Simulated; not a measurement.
# Ti2Ga: from a guess to a relaxed structure, part 2 of 4

Aim: relax a trial structure of Ti2Ga and see where it ends.

DFT PBE, scalar-relativistic, plane waves, PAW. The steps go on from the part before.

### Step 3. Rough relaxation on the coarse mesh

input.yaml reads:

```yaml
crystal:
  lattice:
    - [4.2669102, 0.0, 0.0]
    - [-2.1334551, 3.69525263, 0.0]
    - [0.0, 0.0, 5.8725127]
  atoms:
    - { symbol: Ti, position: [0.33333333, 0.66666667, 0.66831897] }
    - { symbol: Ti, position: [0.33333333, 0.66666667, 0.33168103] }
    - { symbol: Ti, position: [0.66666667, 0.33333333, 0.33168103] }
    - { symbol: Ti, position: [0.66666667, 0.33333333, 0.66831897] }
    - { symbol: Ga, position: [0.33333333, 0.66666667, 0.0] }
    - { symbol: Ga, position: [0.66666667, 0.33333333, 0.0] }
basis:
  ecutwfc: 420
kpoints:
  mp_grid: { grid: [6, 6, 4] }
hamiltonian:
  xc: pbe
scf:
  occupations: { method: gaussian, width: 0.1 }
  lower_state_search: "off"
output:
  forces: true
  stress: true
  eigenvalues: true
relax:
  adjacent_minimum: "off"
  f_tol: 0.04
  max_steps: 70
  cell: { stress_tol: 0.4 }
```

On the command line:

```bash
$ dft run input.yaml --threads 1 --pin off --max-ram 2560MiB --backend cpu --events-out ev --progress --plain --runs-dir out
```

What it wrote:

```text
Warning: RAYON_NUM_THREADS=1 ignored (pool sized by the plan → 1); use --threads N
Engine: dft, x86_64-unknown-linux-gnu
Pseudopotentials: kind: paw
Pseudopotential: Ti, paw, valence charge 12, recommended cutoff 420 eV (normal), Ti.paw
Pseudopotential: Ga, paw, valence charge 13, recommended cutoff 420 eV (normal), Ga.paw
Functional definition: PBE
  parameter kappa = 0.804
  parameter beta = 0.06672455060314922
  exchange = pbe_x(kappa = kappa, mu = beta*pi^2/3)
  correlation = pbe_c(beta = beta)
Crystal: 6 atoms, lattice volume = 92.594 Å³
Basis set: ecut = 420 eV, 1789 PW (Γ), exchange–correlation on 60×60×80 points (8 copies of the dense FFT grid, shifted against one another)
Bands: 45, of which v1, the nominal top of the filled ones, is band 37 counted from 1 (36 counted from 0)
Symmetry: 24 space group operations
Space group: P6/mmm (ITA 191), of the structure as read, at distance tolerance 4.5e-5 Å
k-points: 21 of 144
Non-local potential: Ti, projectors of the file, l = 0: 3, l = 1: 2, l = 2: 3, l = 3: 1
Non-local potential: Ga, projectors of the file, l = 0: 2, l = 1: 2, l = 2: 3, l = 3: 1
PAW form: soft (Blöchl's): semilocal exchange-correlation on the pseudo side does not see the compensation charge
PAW one-centre angular grid: Ti, 590 points (default); XC on 64 Gauss nodes
PAW one-centre angular grid: Ga, 590 points (default); XC on 64 Gauss nodes
Initial density: superposition of atomic densities (neutral atoms: chi_scale 0, normalization atom), corrected by the library's trained network
Initial wavefunctions: pseudopotential atomic-orbital guess
Functional: x = pbe(κ = 0.804, μ = 0.2195149727645171), c = pbe(β = 0.06672455060314922)
SCF iter   1: F=—  HF=-17546.134285 eV  |F-HF|=—  |Δ(HF+E_count)|=         —  Δρ=1.82e-2  dr2=5.42e-1  ethr=1.77e-3  ⟨swp⟩=6.1  Hψ=3415  notcnv=0
preconditioner: auto → LDOS  [metal: Δε(μ)=0.010 eV  Ē_g=10.459 eV  σ=0.100 eV  W_gap=0.06  n_scr=22 (ndim 8)  ℏωp=25.0 eV  f_vac=0.025  D(μ)=6.89/eV (n_scr^D=96)  β→1.0]
SCF iter   2: F=—  HF=-17546.036453 eV  |F-HF|=—  |Δ(HF+E_count)|=   9.78e-2  Δρ=7.28e-3  dr2=3.37e-2  ethr=7.32e-4  ⟨swp⟩=2.8  Hψ=1503  notcnv=0  defer=31
SCF iter   3: F=—  HF=-17546.034182 eV  |F-HF|=—  |Δ(HF+E_count)|=   2.27e-3  Δρ=4.49e-3  dr2=1.56e-2  ethr=4.55e-5  ⟨swp⟩=2.0  Hψ=1791  notcnv=0  defer=31
SCF iter   4: F=—  HF=-17546.031738 eV  |F-HF|=—  |Δ(HF+E_count)|=   2.44e-3  Δρ=1.95e-3  dr2=1.77e-3  ethr=2.10e-5  ⟨swp⟩=2.0  Hψ=1442  notcnv=0  defer=31
SCF iter   5: F=—  HF=-17546.030596 eV  |F-HF|=—  |Δ(HF+E_count)|=   1.14e-3  Δρ=6.05e-4  dr2=1.42e-4  ethr=2.39e-6  ⟨swp⟩=2.0  Hψ=1315  notcnv=0  defer=31
SCF iter   6: F=—  HF=-17546.030719 eV  |F-HF|=—  |Δ(HF+E_count)|=   1.22e-4  Δρ=2.06e-4  dr2=2.14e-5  ethr=1.92e-7  ⟨swp⟩=2.0  Hψ=1141  notcnv=0  defer=31
SCF iter   7: F=—  HF=-17546.030580 eV  |F-HF|=—  |Δ(HF+E_count)|=   1.39e-4  Δρ=5.92e-5  dr2=1.71e-6  ethr=2.89e-8  ⟨swp⟩=2.0  Hψ=1641  notcnv=0  defer=31
SCF iter   8: F=-17546.030581 eV  HF=-17546.030581 eV  |F-HF|=8.89e-9  |Δ(HF+E_count)|=   1.11e-6  Δρ=8.22e-6  dr2=4.03e-8  ethr=1.35e-10  ⟨swp⟩=10.1  Hψ=4225  notcnv=0
SCF 1 converged in 8 iterations: F = -17546.030581 eV  dr2 = 4.03e-8
relax step   1: F+E_penalty+E_count = -17546.03058087 eV  Δ(F+E_penalty+E_count) = +0.000e0 eV  max|allowed force component| = 9.153e0 eV/Å  Δτ_max = 0.0000 Å  P = +71.037 GPa  Ω = 92.594 Å³  (8 SCF iters, dr2 threshold 1.00e-7 eV, accepted)
Crystal: 6 atoms, lattice volume = 98.481 Å³
Basis set: ecut = 420 eV, 1923 PW (Γ), exchange–correlation on 60×60×80 points (8 copies of the dense FFT grid, shifted against one another)
Initial density: handed on by an earlier stage of this run
Initial wavefunctions: those handed on with the density
iter 1 solved again at ethr=1.90e-4 eV; its pass at ethr=3.10e-3 eV (dr2=1.41e-1 eV) is discarded
SCF iter   1: F=—  HF=-17551.719530 eV  |F-HF|=—  |Δ(HF+E_count)|=         —  Δρ=1.03e-2  dr2=1.45e-1  ethr=1.90e-4  ⟨swp⟩=1.7  Hψ=4644  notcnv=0
preconditioner: auto → LDOS  [metal: Δε(μ)=0.027 eV  Ē_g=10.008 eV  σ=0.100 eV  W_gap=0.15  n_scr=22 (ndim 8)  ℏωp=24.2 eV  f_vac=0.024  D(μ)=7.04/eV (n_scr^D=96)  β→1.0]
SCF iter   2: F=—  HF=-17551.689669 eV  |F-HF|=—  |Δ(HF+E_count)|=   2.99e-2  Δρ=3.97e-3  dr2=1.28e-2  ethr=1.90e-4  ⟨swp⟩=2.5  Hψ=1582  notcnv=0
SCF iter   3: F=—  HF=-17551.692243 eV  |F-HF|=—  |Δ(HF+E_count)|=   2.57e-3  Δρ=1.91e-3  dr2=3.50e-3  ethr=1.73e-5  ⟨swp⟩=2.0  Hψ=1635  notcnv=0
SCF iter   4: F=—  HF=-17551.691531 eV  |F-HF|=—  |Δ(HF+E_count)|=   7.12e-4  Δρ=6.11e-4  dr2=2.19e-4  ethr=4.72e-6  ⟨swp⟩=2.0  Hψ=1635  notcnv=0
SCF iter   5: F=—  HF=-17551.691090 eV  |F-HF|=—  |Δ(HF+E_count)|=   4.41e-4  Δρ=3.77e-4  dr2=7.63e-5  ethr=2.96e-7  ⟨swp⟩=2.3  Hψ=1461  notcnv=0
SCF iter   6: F=—  HF=-17551.691081 eV  |F-HF|=—  |Δ(HF+E_count)|=   8.85e-6  Δρ=1.47e-4  dr2=1.23e-5  ethr=1.03e-7  ⟨swp⟩=2.0  Hψ=1340  notcnv=0
SCF iter   7: F=—  HF=-17551.691086 eV  |F-HF|=—  |Δ(HF+E_count)|=   4.52e-6  Δρ=6.81e-5  dr2=1.65e-6  ethr=1.66e-8  ⟨swp⟩=2.0  Hψ=1470  notcnv=0
SCF iter   8: F=-17551.691086 eV  HF=-17551.691086 eV  |F-HF|=4.79e-8  |Δ(HF+E_count)|=   7.79e-7  Δρ=1.69e-5  dr2=1.85e-7  ethr=8.11e-10  ⟨swp⟩=6.1  Hψ=4062  notcnv=0
SCF 2 converged in 8 iterations: F = -17551.691086 eV  dr2 = 1.85e-7
relax step   2: F+E_penalty+E_count = -17551.69108636 eV  Δ(F+E_penalty+E_count) = -5.661e0 eV  max|allowed force component| = 3.361e0 eV/Å  Δτ_max = 0.0635 Å  P = +47.595 GPa  Ω = 98.481 Å³  energy of the carried Pulay correction = -3.398e-3 eV  (8 SCF iters, dr2 threshold 6.00e-7 eV, accepted)
Crystal: 6 atoms, lattice volume = 105.963 Å³
Basis set: ecut = 420 eV, 2079 PW (Γ), exchange–correlation on 60×60×80 points (8 copies of the dense FFT grid, shifted against one another)
iter 1 solved again at ethr=9.40e-4 eV; its pass at ethr=3.10e-3 eV (dr2=6.96e-1 eV) is discarded
SCF iter   1: F=—  HF=-17554.805853 eV  |F-HF|=—  |Δ(HF+E_count)|=         —  Δρ=1.55e-2  dr2=6.96e-1  ethr=9.40e-4  ⟨swp⟩=1.0  Hψ=4967  notcnv=0
preconditioner: auto → LDOS  [metal: Δε(μ)=0.049 eV  Ē_g=9.892 eV  σ=0.100 eV  W_gap=0.26  n_scr=34 (ndim 8)  ℏωp=23.4 eV  f_vac=0.029  D(μ)=7.65/eV (n_scr^D=96)  β→1.0]
SCF iter   2: F=—  HF=-17554.686250 eV  |F-HF|=—  |Δ(HF+E_count)|=   1.20e-1  Δρ=8.06e-3  dr2=3.96e-2  ethr=9.40e-4  ⟨swp⟩=3.0  Hψ=1444  notcnv=0
SCF iter   3: F=—  HF=-17554.691319 eV  |F-HF|=—  |Δ(HF+E_count)|=   5.07e-3  Δρ=3.28e-3  dr2=1.89e-2  ethr=5.35e-5  ⟨swp⟩=2.4  Hψ=1959  notcnv=0  defer=23
SCF iter   4: F=—  HF=-17554.688436 eV  |F-HF|=—  |Δ(HF+E_count)|=   2.88e-3  Δρ=1.50e-3  dr2=3.18e-3  ethr=2.56e-5  ⟨swp⟩=2.0  Hψ=1351  notcnv=0  defer=23
SCF iter   5: F=—  HF=-17554.687424 eV  |F-HF|=—  |Δ(HF+E_count)|=   1.01e-3  Δρ=4.95e-4  dr2=2.11e-4  ethr=4.30e-6  ⟨swp⟩=2.0  Hψ=1368  notcnv=0  defer=23
SCF iter   6: F=—  HF=-17554.687226 eV  |F-HF|=—  |Δ(HF+E_count)|=   1.98e-4  Δρ=2.12e-4  dr2=2.93e-5  ethr=2.86e-7  ⟨swp⟩=2.3  Hψ=1393  notcnv=0  defer=23
SCF iter   7: F=—  HF=-17554.687238 eV  |F-HF|=—  |Δ(HF+E_count)|=   1.13e-5  Δρ=6.50e-5  dr2=4.17e-6  ethr=3.96e-8  ⟨swp⟩=2.4  Hψ=1547  notcnv=0  defer=23
SCF iter   8: F=-17554.687237 eV  HF=-17554.687237 eV  |F-HF|=9.78e-8  |Δ(HF+E_count)|=   6.75e-7  Δρ=2.86e-5  dr2=3.97e-7  ethr=8.11e-10  ⟨swp⟩=10.1  Hψ=4899  notcnv=0
SCF 3 converged in 8 iterations: F = -17554.687237 eV  dr2 = 3.97e-7
relax step   3: F+E_penalty+E_count = -17554.68723704 eV  Δ(F+E_penalty+E_count) = -2.996e0 eV  max|allowed force component| = 1.289e0 eV/Å  Δτ_max = 0.0256 Å  P = +30.411 GPa  Ω = 105.963 Å³  energy of the carried Pulay correction = -7.427e-3 eV  (8 SCF iters, dr2 threshold 6.00e-7 eV, accepted)
[... from here on, the SCF cycles and remarks between the steps are left out ...]
relax step   4: F+E_penalty+E_count = -17556.44840191 eV  Δ(F+E_penalty+E_count) = -1.761e0 eV  max|allowed force component| = 3.616e-1 eV/Å  Δτ_max = 0.0121 Å  P = +17.465 GPa  Ω = 114.339 Å³  energy of the carried Pulay correction = -1.159e-2 eV  (9 SCF iters, dr2 threshold 6.00e-7 eV, accepted)
relax step   5: F+E_penalty+E_count = -17557.36699553 eV  Δ(F+E_penalty+E_count) = -9.186e-1 eV  max|allowed force component| = 8.781e-2 eV/Å  Δτ_max = 0.0035 Å  P = +7.238 GPa  Ω = 123.238 Å³  energy of the carried Pulay correction = -1.567e-2 eV  (10 SCF iters, dr2 threshold 6.00e-7 eV, accepted)
relax step   6: F+E_penalty+E_count = -17557.62327208 eV  Δ(F+E_penalty+E_count) = -2.563e-1 eV  max|allowed force component| = 1.428e-1 eV/Å  Δτ_max = 0.0095 Å  P = -0.311 GPa  Ω = 130.651 Å³  energy of the carried Pulay correction = -1.883e-2 eV  (10 SCF iters, dr2 threshold 6.00e-7 eV, accepted)
relax step   7: F+E_penalty+E_count = -17557.62800195 eV  Δ(F+E_penalty+E_count) = -4.730e-3 eV  max|allowed force component| = 8.648e-3 eV/Å  Δτ_max = 0.0096 Å  P = -0.172 GPa  Ω = 130.149 Å³  energy of the carried Pulay correction = -1.862e-2 eV  (8 SCF iters, dr2 threshold 6.00e-7 eV, accepted)
relax step   8: F+E_penalty+E_count = -17558.06140297 eV  Δ(F+E_penalty+E_count) = -4.334e-1 eV  max|allowed force component| = 2.804e-2 eV/Å  Δτ_max = 0.0000 Å  P = +4.365 GPa  Ω = 130.149 Å³  stress off target by 9.85e0 GPa  SCF on the basis re-selected at this cell (its energy is not comparable with the rows above)  (9 SCF iters)
relax step   9: F+E_penalty+E_count = -17558.22844281 eV  Δ(F+E_penalty+E_count) = -1.670e-1 eV  max|allowed force component| = 4.446e-2 eV/Å  Δτ_max = 0.0092 Å  P = +1.760 GPa  Ω = 134.146 Å³  energy of the carried Pulay correction = -7.781e-4 eV  (9 SCF iters, dr2 threshold 6.00e-7 eV, accepted)
relax step  10: F+E_penalty+E_count = -17558.29505913 eV  Δ(F+E_penalty+E_count) = -6.662e-2 eV  max|allowed force component| = 8.154e-2 eV/Å  Δτ_max = 0.0226 Å  P = -0.714 GPa  Ω = 138.372 Å³  energy of the carried Pulay correction = -2.012e-3 eV  (10 SCF iters, dr2 threshold 6.00e-7 eV, accepted)
relax step  11: F+E_penalty+E_count = -17558.30336666 eV  Δ(F+E_penalty+E_count) = -8.308e-3 eV  max|allowed force component| = 2.580e-2 eV/Å  Δτ_max = 0.0128 Å  P = -0.450 GPa  Ω = 136.812 Å³  energy of the carried Pulay correction = -1.523e-3 eV  (8 SCF iters, dr2 threshold 6.00e-7 eV, accepted)
relax step  12: F+E_penalty+E_count = -17558.30600520 eV  Δ(F+E_penalty+E_count) = -2.639e-3 eV  max|allowed force component| = 1.545e-3 eV/Å  Δτ_max = 0.0033 Å  P = +0.011 GPa  Ω = 135.741 Å³  energy of the carried Pulay correction = -1.216e-3 eV  (8 SCF iters, dr2 threshold 6.00e-7 eV, accepted)
Basis set: ecut = 420 eV, 2637 PW (Γ), exchange–correlation on 60×60×108 points (8 copies of the dense FFT grid, shifted against one another)
iter 1 solved again at ethr=1.10e-6 eV; its pass at ethr=3.10e-3 eV (dr2=8.17e-4 eV) is discarded
SCF iter   1: F=—  HF=-17558.303300 eV  |F-HF|=—  |Δ(HF+E_count)|=         —  Δρ=6.57e-4  dr2=1.55e-5  ethr=1.10e-6  ⟨swp⟩=3.2  Hψ=5942  notcnv=0
preconditioner: auto → LDOS  [metal: Δε(μ)=0.003 eV  Ē_g=8.915 eV  σ=0.100 eV  W_gap=0.02  n_scr=36 (ndim 8)  ℏωp=20.7 eV  f_vac=0.025  D(μ)=16.82/eV (n_scr^D=244)  β→1.0]
SCF iter   2: F=—  HF=-17558.307574 eV  |F-HF|=—  |Δ(HF+E_count)|=   4.27e-3  Δρ=4.99e-5  dr2=5.62e-6  ethr=2.10e-8  ⟨swp⟩=2.6  Hψ=1235  notcnv=0
SCF iter   3: F=—  HF=-17558.307573 eV  |F-HF|=—  |Δ(HF+E_count)|=   8.59e-7  Δρ=2.54e-5  dr2=8.25e-7  ethr=7.60e-9  ⟨swp⟩=2.0  Hψ=1129  notcnv=0
SCF iter   4: F=—  HF=-17558.307573 eV  |F-HF|=—  |Δ(HF+E_count)|=   3.28e-9  Δρ=1.46e-5  dr2=3.81e-7  ethr=1.11e-9  ⟨swp⟩=2.1  Hψ=1662  notcnv=0
SCF iter   5: F=—  HF=-17558.307573 eV  |F-HF|=—  |Δ(HF+E_count)|=   4.92e-8  Δρ=7.65e-6  dr2=1.17e-7  ethr=5.14e-10  ⟨swp⟩=1.0  Hψ=947  notcnv=0
SCF iter   6: F=—  HF=-17558.307573 eV  |F-HF|=—  |Δ(HF+E_count)|=   6.43e-9  Δρ=2.07e-6  dr2=5.04e-9  ethr=1.58e-10  ⟨swp⟩=2.0  Hψ=1095  notcnv=0
SCF iter   7: F=-17558.307573 eV  HF=-17558.307573 eV  |F-HF|=2.07e-10  |Δ(HF+E_count)|=   2.36e-9  Δρ=1.05e-6  dr2=8.08e-10  ethr=5.19e-12  ⟨swp⟩=5.3  Hψ=3321  notcnv=0
SCF 13 converged in 7 iterations: F = -17558.307573 eV  dr2 = 8.08e-10
relax step  13: F+E_penalty+E_count = -17558.30757334 eV  Δ(F+E_penalty+E_count) = -1.568e-3 eV  max|allowed force component| = 9.027e-4 eV/Å  Δτ_max = 0.0000 Å  P = +0.016 GPa  Ω = 135.741 Å³  stress off target by 1.42e-1 GPa  SCF on the basis re-selected at this cell (its energy is not comparable with the rows above)  (7 SCF iters)
basis re-selected at this cell: Δ(F+E_penalty+E_count) = -1.568e-3 eV, ΔP = +0.006 GPa vs the last step (what re-selecting the basis moved, of the pressure what is left beyond the Pulay correction that the steps carried, after the strain that the cell walked since its last selection, with what the two solves' SCF thresholds leave and, on support functions, any second-order correction that the steps lacked; it is no measure of the basis error at this ecutwfc). The dense FFT grid was sized anew with the basis: this SCF ran on 30×30×54 points, the steps before it on 32×32×50, so part of this shift can come from that change (see relax.cell in the input reference). This SCF's stress stands 1.42e-1 GPa from its target on what of the cell is left free (relax.cell.stress_tol is 4.00e-1 GPa) and its largest allowed force component is 9.03e-4 eV/Å (relax.f_tol is 4.00e-2 eV/Å): within both
SCF converged after 7 iterations
Free energy (F): -17558.307573 eV
Harris-Foulkes:  -17558.307573 eV  (|F-HF|=2.07e-10)
Internal energy: -17558.223497 eV  (E = F + TS)
E sigma→0 (E₀):  -17558.265535 eV
Entropy (-TS):   -0.084077 eV (-14.013 meV/atom)
Fermi energy:    8.452714 eV
--- Per-component energies (eV) ---
  E_band       = -943.582351
  E_kinetic    = 1322.702826
  E_local      = -8616.677781  (includes V_loc(G=0)·N_el)
  E_nonlocal   = 887.857374
  E_hartree    = 3782.999528
  E_xc         = -524.044165
  E_vxc        = -598.118682  (∫ρ·V_xc dr)
  E_paw        = -8167.945370  (= ΣΔE_a)
  E_vpaw       = -1505.344013  (= ΣTr[D̂ρ^β])
  E_aug_tail   = 0.000225  (compensation charges beyond the density's cutoff)
  E_ewald      = -6243.116135
  E_smearing   = -0.084077  (= −TS)
  E_closure    = -0.000000  (closes the sum)
  Σ components = -17558.307573   (vs F -17558.307573, Δ=0.00e0)
--- Forces (eV/Å), atoms counted from 1 ---
  atom   1  Ti     0.00000000     0.00000000     0.00090266
  atom   2  Ti    -0.00000000     0.00000000    -0.00090266
  atom   3  Ti     0.00000000    -0.00000000    -0.00090266
  atom   4  Ti    -0.00000000    -0.00000000     0.00090266
  atom   5  Ga    -0.00000000    -0.00000000     0.00000000
  atom   6  Ga    -0.00000000     0.00000000     0.00000000
  max |Σ_I F_I| component: 1.11e-16 eV/Å
--- Stress (GPa, compression-positive) ---
       -0.046329       0.000000      -0.000000
       -0.000000      -0.046329      -0.000000
       -0.000000      -0.000000       0.141652
  P = ⅓ Tr σ = 0.0163 GPa (0.163 kbar)
--- Band table (eV; the first three rows and the last of 21) ---
  k-point 0: bands = ["-48.1333", "-48.0435", "-47.8995", "-47.8156", "-24.6792", "-24.6792", "-24.6392", "-24.6019", "-24.6019", "-24.4310", "-24.0738", "-24.0142", "-24.0142", "-23.9567", "-23.9567", "-23.9127", "-6.1608", "-6.1045", "-6.1045", "-6.0606", "-6.0606", "-5.9544", "-5.9544", "-5.8992", "-5.8805", "-5.8805", "-0.0758", "5.0545", "5.1352", "7.4071", "7.4071", "7.6094", "7.8375", "8.0606", "8.6700", "8.6700", "8.7552", "8.7552", "9.1812", "9.1812", "9.5068", "9.5068", "10.0221", "10.0221", "10.1512"]
  k-point 1: bands = ["-48.1333", "-48.0435", "-47.8995", "-47.8156", "-24.6792", "-24.6792", "-24.6386", "-24.6019", "-24.6019", "-24.4304", "-24.0746", "-24.0142", "-24.0142", "-23.9567", "-23.9567", "-23.9133", "-6.1602", "-6.1045", "-6.1045", "-6.0606", "-6.0606", "-5.9544", "-5.9544", "-5.8985", "-5.8805", "-5.8805", "-0.0450", "4.2969", "6.0836", "7.5300", "7.5300", "7.5369", "7.8026", "8.2758", "8.4319", "8.4319", "8.7702", "8.7702", "9.1427", "9.1427", "9.4429", "9.4429", "9.5202", "9.9461", "9.9461"]
  k-point 2: bands = ["-48.1333", "-48.0435", "-47.8995", "-47.8156", "-24.6793", "-24.6793", "-24.6379", "-24.6018", "-24.6018", "-24.4299", "-24.0754", "-24.0142", "-24.0142", "-23.9567", "-23.9567", "-23.9139", "-6.1596", "-6.1045", "-6.1045", "-6.0607", "-6.0607", "-5.9544", "-5.9544", "-5.8979", "-5.8805", "-5.8805", "-0.0129", "3.9860", "6.8701", "7.0343", "7.7661", "7.7661", "8.0849", "8.0849", "8.1924", "8.4253", "8.7474", "8.7867", "8.7867", "9.1241", "9.1241", "9.3887", "9.3887", "9.8903", "9.8903"]
  k-point 20: bands = ["-48.0174", "-48.0174", "-47.9305", "-47.9305", "-24.7681", "-24.6860", "-24.5344", "-24.5344", "-24.3490", "-24.3490", "-24.2817", "-24.2817", "-23.9944", "-23.9944", "-23.9213", "-23.8683", "-6.2838", "-6.1499", "-6.1499", "-6.0927", "-5.9757", "-5.9757", "-5.9002", "-5.9002", "-5.8531", "-5.7439", "2.4518", "2.4518", "5.8191", "6.5956", "6.5956", "6.7232", "7.1309", "7.8378", "7.8378", "7.8396", "8.5148", "8.5148", "8.8137", "8.8137", "9.5207", "10.2492", "10.4546", "10.4546", "10.6007"]
--- Relaxed structure (11 steps of the walk, 11 accepted, 2 SCFs on fresh bases) ---
  F+E_penalty+E_count = -17558.30757334 eV   max|allowed force component| = 9.027e-4 eV/Å   (the final SCF, on the basis selected at the relaxed cell)
  cell:  # Å, volume = 135.7412 Å³
    - [4.467231557883768, 0.0, 0.0]
    - [-2.233615778941884, 3.868736013714877, 0.0]
    - [0.0, 0.0, 7.854238335814372]
  atoms:
    - { symbol: Ti, position: [0.33333333333333337, 0.6666666666666667, 0.661979252903464] }
    - { symbol: Ti, position: [0.33333333333333337, 0.6666666666666667, 0.33802074709653596] }
    - { symbol: Ti, position: [0.6666666666666667, 0.33333333333333337, 0.33802074709653596] }
    - { symbol: Ti, position: [0.6666666666666667, 0.33333333333333337, 0.661979252903464] }
    - { symbol: Ga, position: [0.33333333333333337, 0.6666666666666667, 4.9232857228127896e-20] }
    - { symbol: Ga, position: [0.6666666666666667, 0.33333333333333337, 4.9232857228127896e-20] }
```

Wall time 2.6 min (1 thread of Intel Xeon Platinum 8259CL at 2.50GHz (Skylake/Cascade Lake), shared host); peak memory 0.5 GiB.

Step by step:

| step | energy from step 1 (eV/cell) | largest force component (eV/Å) | pressure (GPa) | volume (Å³) |
| --- | --- | --- | --- | --- |
| 1 | 0.0000 | 9.1534 | 71.04 | 92.59 |
| 2 | -5.6605 | 3.3611 | 47.60 | 98.48 |
| 3 | -8.6567 | 1.2889 | 30.41 | 105.96 |
| 4 | -10.4178 | 0.3616 | 17.47 | 114.34 |
| 5 | -11.3364 | 0.0878 | 7.24 | 123.24 |
| 6 | -11.5927 | 0.1428 | -0.31 | 130.65 |
| 7 | -11.5974 | 0.0086 | -0.17 | 130.15 |
| 8 | -12.0308 | 0.0280 | 4.36 | 130.15 |
| 9 | -12.1979 | 0.0445 | 1.76 | 134.15 |
| 10 | -12.2645 | 0.0815 | -0.71 | 138.37 |
| 11 | -12.2728 | 0.0258 | -0.45 | 136.81 |
| 12 | -12.2754 | 0.0015 | 0.01 | 135.74 |
| 13 | -12.2770 | 0.0009 | 0.02 | 135.74 |

Step 1 is the start. Steps 8, 13 each repeat the geometry before them on a plane-wave basis chosen anew, so the energy can jump there without any move.

|  | before | after | change |
| --- | --- | --- | --- |
| a (Å) | 4.267 | 4.467 | +4.7 % |
| b (Å) | 4.267 | 4.467 | +4.7 % |
| c (Å) | 5.873 | 7.854 | +33.7 % |
| volume (Å³/atom) | 15.43 | 22.62 | +46.6 % |
| shortest distance (Å) | 1.948 | 2.544 | +30.6 % |
| space group (0.01 Å) | P6/mmm | P6/mmm | same |

The run keeps the 24 symmetry operations of the start, so it could not have lowered the symmetry.

(Continued in part 3 of 4.)
